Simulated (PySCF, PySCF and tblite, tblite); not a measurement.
# C4H11NSi: a path driven as ring inversion, and NMR exchange, part 2 of 2

PySCF and tblite. Atoms count from 0.

## 7. Shieldings, saddle of leg 1: PBE0/pcSseg-1

The job: settings as JSON, then the geometry in Å.

```
{"job": {"kind": "nmr", "xc": "PBE0", "basis": "pcSseg-1", "pop": false}, "charge": 0, "multiplicity": 1}
C     -1.733152     0.318440    -0.974545
N     -0.984366    -0.133463     0.174244
C     -0.087044    -1.248101    -0.151638
C      1.365658    -1.018886     0.291434
Si     1.540533     0.867647     0.421593
C     -0.310649     0.953176     0.880311
H     -2.460405     1.065005    -0.656325
H     -1.100731     0.757718    -1.763882
H     -2.278818    -0.525572    -1.396848
H     -0.102088    -1.414191    -1.234963
H     -0.489571    -2.151412     0.322543
H      1.531542    -1.467597     1.271452
H      2.047565    -1.508782    -0.399805
H      2.449604     1.323622     1.469805
H      1.850437     1.503274    -0.863433
H     -0.434525     0.782404     1.956087
H     -0.803988     1.896718     0.653971
```

The log of the run:

```text
coarse grid: 13856 points
cycle   1  E = -502.7691771501  dE =  5.409e-01  |g| = 3.877e-01  |ddm| = 3.552e+00
cycle   2  E = -502.7513531267  dE =  1.782e-02  |g| = 4.689e-01  |ddm| = 9.214e-01
cycle   3  E = -502.8096204515  dE = -5.827e-02  |g| = 6.293e-02  |ddm| = 5.717e-01
cycle   4  E = -502.8103372862  dE = -7.168e-04  |g| = 2.607e-02  |ddm| = 6.958e-02
cycle   5  E = -502.8104710545  dE = -1.338e-04  |g| = 6.537e-03  |ddm| = 2.526e-02
cycle   6  E = -502.8104794090  dE = -8.355e-06  |g| = 1.720e-03  |ddm| = 7.028e-03
final grid: 126848 points
cycle   7  E = -502.8446278255  dE = -2.854e-05  |g| = 8.366e-03  |ddm| = 2.600e-02
cycle   8  E = -502.8446162951  dE =  1.153e-05  |g| = 1.066e-02  |ddm| = 1.764e-02
cycle   9  E = -502.8446460370  dE = -2.974e-05  |g| = 6.958e-04  |ddm| = 1.047e-02
cycle  10  E = -502.8446461343  dE = -9.727e-08  |g| = 2.458e-04  |ddm| = 7.996e-04
cycle  11  E = -502.8446461459  dE = -1.160e-08  |g| = 5.430e-05  |ddm| = 2.200e-04
cycle  12  E = -502.8446461464  dE = -5.338e-10  |g| = 2.265e-05  |ddm| = 7.030e-05
converged SCF energy = -502.8446461464

GIAO shielding tensors (ppm)
atom      isotropic    diamagn.    paramagn.     s11        s22        s33       span
  0 C      136.769     246.650    -109.881    102.977    124.623    182.706     79.729
  1 N      234.129     324.126     -89.997    156.592    257.556    288.240    131.648
  2 C      128.773     245.951    -117.177     90.074    121.768    174.477     84.402
  3 C      172.914     253.126     -80.212    145.237    177.090    196.415     51.177
  4 Si     398.541     880.193    -481.652    355.102    398.173    442.350     87.248
  5 C      143.974     249.786    -105.812    110.213    128.879    192.829     82.616
  6 H       29.283      29.897      -0.615     24.771     26.590     36.487     11.716
  7 H       29.460      30.721      -1.261     25.007     27.751     35.622     10.615
  8 H       29.316      29.896      -0.580     24.836     26.441     36.673     11.837
  9 H       29.312      32.205      -2.893     23.331     30.074     34.531     11.200
 10 H       27.865      30.446      -2.581     21.672     27.365     34.557     12.885
 11 H       30.497      30.923      -0.427     25.138     27.896     38.456     13.318
 12 H       30.453      30.239       0.214     25.556     27.655     38.147     12.591
 13 H       27.752      29.102      -1.350     24.299     24.907     34.049      9.750
 14 H       27.656      29.278      -1.623     24.249     25.367     33.350      9.101
 15 H       28.801      30.694      -1.893     22.852     26.699     36.853     14.002
 16 H       29.508      31.469      -1.960     24.976     28.412     35.137     10.161
```

Wall time 22 s (1 thread of Intel Xeon Platinum 8488C, shared host); peak memory 0.83 GiB.

Key values: HOMO -5.61 eV, LUMO 0.85 eV; dipole 0.56 D.

## 8. Shieldings, end: PBE0/pcSseg-1

The job: settings as JSON, then the geometry in Å.

```
{"job": {"kind": "nmr", "xc": "PBE0", "basis": "pcSseg-1", "pop": false}, "charge": 0, "multiplicity": 1}
C     -1.424144     0.269149    -1.152899
N     -1.089752    -0.132579     0.195426
C     -0.203688    -1.280491     0.234202
C      1.244535    -0.901107    -0.144403
Si     1.425857     0.868760     0.535279
C     -0.451033     0.946348     0.943379
H     -2.160830     1.071273    -1.108220
H     -0.558432     0.626025    -1.730770
H     -1.869363    -0.577038    -1.675433
H     -0.601822    -2.063517    -0.414342
H     -0.214396    -1.654017     1.262873
H      1.941791    -1.620093     0.279608
H      1.372103    -0.938755    -1.226374
H      2.266983     0.958094     1.728118
H      1.849228     1.831721    -0.484432
H     -0.618220     0.750116     2.006438
H     -0.943392     1.889122     0.711885
```

The log of the run:

```text
coarse grid: 13856 points
cycle   1  E = -502.7777223697  dE =  5.512e-01  |g| = 3.850e-01  |ddm| = 3.546e+00
cycle   2  E = -502.7626257258  dE =  1.510e-02  |g| = 4.550e-01  |ddm| = 8.757e-01
cycle   3  E = -502.8173549147  dE = -5.473e-02  |g| = 6.209e-02  |ddm| = 5.387e-01
cycle   4  E = -502.8180749397  dE = -7.200e-04  |g| = 2.378e-02  |ddm| = 6.851e-02
cycle   5  E = -502.8181820858  dE = -1.071e-04  |g| = 7.482e-03  |ddm| = 2.469e-02
cycle   6  E = -502.8181932380  dE = -1.115e-05  |g| = 1.547e-03  |ddm| = 7.708e-03
cycle   7  E = -502.8181938333  dE = -5.952e-07  |g| = 3.425e-04  |ddm| = 1.866e-03
final grid: 126848 points
cycle   8  E = -502.8524743086  dE = -2.944e-05  |g| = 8.093e-03  |ddm| = 2.708e-02
cycle   9  E = -502.8524636416  dE =  1.067e-05  |g| = 1.030e-02  |ddm| = 1.755e-02
cycle  10  E = -502.8524913634  dE = -2.772e-05  |g| = 8.458e-04  |ddm| = 1.061e-02
cycle  11  E = -502.8524915015  dE = -1.381e-07  |g| = 2.675e-04  |ddm| = 8.823e-04
cycle  12  E = -502.8524915152  dE = -1.370e-08  |g| = 5.097e-05  |ddm| = 2.336e-04
cycle  13  E = -502.8524915157  dE = -4.696e-10  |g| = 2.273e-05  |ddm| = 6.891e-05
converged SCF energy = -502.8524915157

GIAO shielding tensors (ppm)
atom      isotropic    diamagn.    paramagn.     s11        s22        s33       span
  0 C      141.846     248.374    -106.528    109.128    130.551    185.858     76.729
  1 N      212.808     323.147    -110.339    169.557    219.224    249.642     80.085
  2 C      127.364     247.486    -120.122     90.290    123.015    168.785     78.495
  3 C      178.763     253.658     -74.895    150.404    185.353    200.531     50.127
  4 Si     392.056     880.182    -488.126    335.152    395.529    445.486    110.334
  5 C      144.159     250.938    -106.779    111.559    125.730    195.188     83.629
  6 H       29.380      30.268      -0.888     24.944     26.665     36.532     11.588
  7 H       29.708      31.440      -1.733     25.025     28.275     35.823     10.798
  8 H       29.591      30.469      -0.877     25.177     26.512     37.084     11.907
  9 H       28.581      31.479      -2.898     23.175     27.707     34.860     11.685
 10 H       29.115      31.589      -2.474     22.725     27.932     36.688     13.963
 11 H       30.922      30.494       0.428     25.754     27.948     39.064     13.310
 12 H       30.440      31.570      -1.129     25.538     27.791     37.992     12.453
 13 H       27.846      29.281      -1.436     24.264     25.096     34.177      9.913
 14 H       27.422      29.234      -1.812     24.014     24.835     33.417      9.403
 15 H       29.255      30.776      -1.521     23.158     27.139     37.467     14.309
 16 H       29.415      31.313      -1.899     24.810     27.831     35.603     10.793
```

Run time: 22 s. Hardware: 1 thread of Intel Xeon Platinum 8488C, shared host; peak memory 0.82 GiB.

In short: HOMO -5.90 eV, LUMO 0.91 eV; dipole 0.58 D.

## 9. Kinetics and line shapes

The job: settings as JSON, then the geometry in Å.

```
{"job": {"smiles": "CN1CC[SiH2]C1", "charge": 0, "mult": 1, "motion": "ring", "what": "5-membered ring", "atoms": [1, 2, 3, 4, 5], "ring": [1, 2, 3, 4, 5], "study": "path", "level": {"kind": "nmr", "xc": "PBE0", "basis": "pcSseg-1"}, "fields": [250, 270, 600], "first": 3, "seed": 4, "kind": "path"}, "charge": 0, "multiplicity": 1}
C     -2.093950     0.042822    -0.426413
N     -0.787180    -0.068133     0.174033
C      0.070189    -1.021363    -0.505332
C      1.407131    -1.069686     0.234878
Si     1.662207     0.731253     0.800465
C     -0.103236     1.212463     0.266997
H     -2.699811     0.729326     0.164624
H     -2.055318     0.416237    -1.464563
H     -2.576595    -0.934608    -0.427554
H      0.238593    -0.726651    -1.558682
H     -0.424698    -1.996644    -0.506557
H      1.325899    -1.738291     1.090693
H      2.189989    -1.462755    -0.410159
H      1.891923     0.861914     2.239198
H      2.691518     1.450027     0.041228
H     -0.637134     1.843012     0.979003
H     -0.106525     1.743107    -0.701769
```

The log of the run:

```text
stationary points (kcal/mol above the start)
  n  kind          group   xTB      DFT    lowest mode
  0  minimum      C1       0.00     0.00      94.0
  1  saddle       C1       5.04     8.47    -102.3
  2  minimum      C1       0.30     3.30     117.4

GFN2-xTB energies: T/K, barrier G, reaction G (kcal/mol), k forward, k back (1/s)
 150.00     5.13     0.89   1.04e+05   2.05e+06
 200.00     5.21     0.92   8.43e+06   8.51e+07
 250.00     5.31     0.95   1.19e+08    8.1e+08
 298.15     5.41     0.98   6.68e+08    3.5e+09
 350.00     5.54     1.02   2.52e+09   1.09e+10
 400.00     5.68     1.05    6.6e+09   2.46e+10
 500.00     5.97     1.10   2.55e+10   7.72e+10

PBE0/pcSseg-1 + D3(BJ) energies: T/K, barrier G, reaction G (kcal/mol), k forward, k back (1/s)
 150.00     8.57     3.88       1.03   4.73e+05
 200.00     8.64     3.91   1.49e+03   2.83e+07
 250.00     8.74     3.95   1.19e+05   3.36e+08
 298.15     8.85     3.98   2.03e+06   1.68e+09
 350.00     8.98     4.01   1.81e+07    5.8e+09
 400.00     9.11     4.04   8.78e+07   1.42e+10
 500.00     9.41     4.10   8.06e+08   4.97e+10
```

Barriers by level (kcal/mol; entropies in cal/(mol K)). Zero-point and thermal terms come from xTB in every row. ΔG‡ leaves symmetry out; the rate counts one path; effective ΔG‡, where given, is the barrier that would give that rate by Eyring's equation alone:

```csv
level,ΔE‡,with zero-point,ΔH‡,ΔS‡,ΔG‡ (298 K),ΔE of reaction,k at 298 K (1/s),effective ΔG‡
GFN2-xTB,5.04,5.03,4.63,-2.6,5.41,0.30,6.7e+08,5.41
PBE0/pcSseg-1 + D3(BJ),8.47,8.47,8.06,-2.6,8.85,3.30,2e+06,8.85
```

Sites that the driver pairs across this motion, and where their lines would merge (no couplings; faster rotations or exchange between molecules can average them sooner):

```
  nucleus        sites: shielding (ppm)  proton frequency (MHz)  spread (Hz)  coalescence (K)  lines at 298 K
$^{29}$Si  Si4: 381.8; Si4 (end): 392.1                     600         1228        not given               –
  $^{1}$H    H9: 29.97; H9 (end): 28.58                     600          833        not given               –
  $^{1}$H  H16: 30.41; H16 (end): 29.41                     600          596        not given               –
 $^{13}$C    C3: 175.9; C3 (end): 178.8                     600          433        not given               –
 $^{13}$C    C0: 139.3; C0 (end): 141.8                     600          386        not given               –
 $^{15}$N    N1: 207.5; N1 (end): 212.8                     600          325        not given               –
  $^{1}$H  H10: 28.63; H10 (end): 29.11                     600          292        not given               –
  $^{1}$H  H11: 30.44; H11 (end): 30.92                     600          290        not given               –
```

A dash: the driver gave no coalescence for this row (it judged the minor form too scarce).

Rows that set an atom against itself at the end compare its shielding in the two forms.

## 10. Outcome

The summary covers parts 1 to 2.

```
                        quantity                             value
barrier (PBE0/pcSseg-1 + D3(BJ))  ΔE‡ 8.5, ΔG‡(298 K) 8.8 kcal/mol
              barrier (GFN2-xTB)                  ΔE‡ 5.0 kcal/mol
                   rate at 298 K                         2e+06 s⁻¹
                 end of the path       3.3 kcal/mol from the start
```

The barrier is 8.5 kcal/mol at the DFT level (xTB: 5.0); with thermal terms and the count of paths the DFT value gives a rate of 2e+06 s⁻¹ at 298 K. An error of 1.4 kcal/mol changes that rate tenfold.
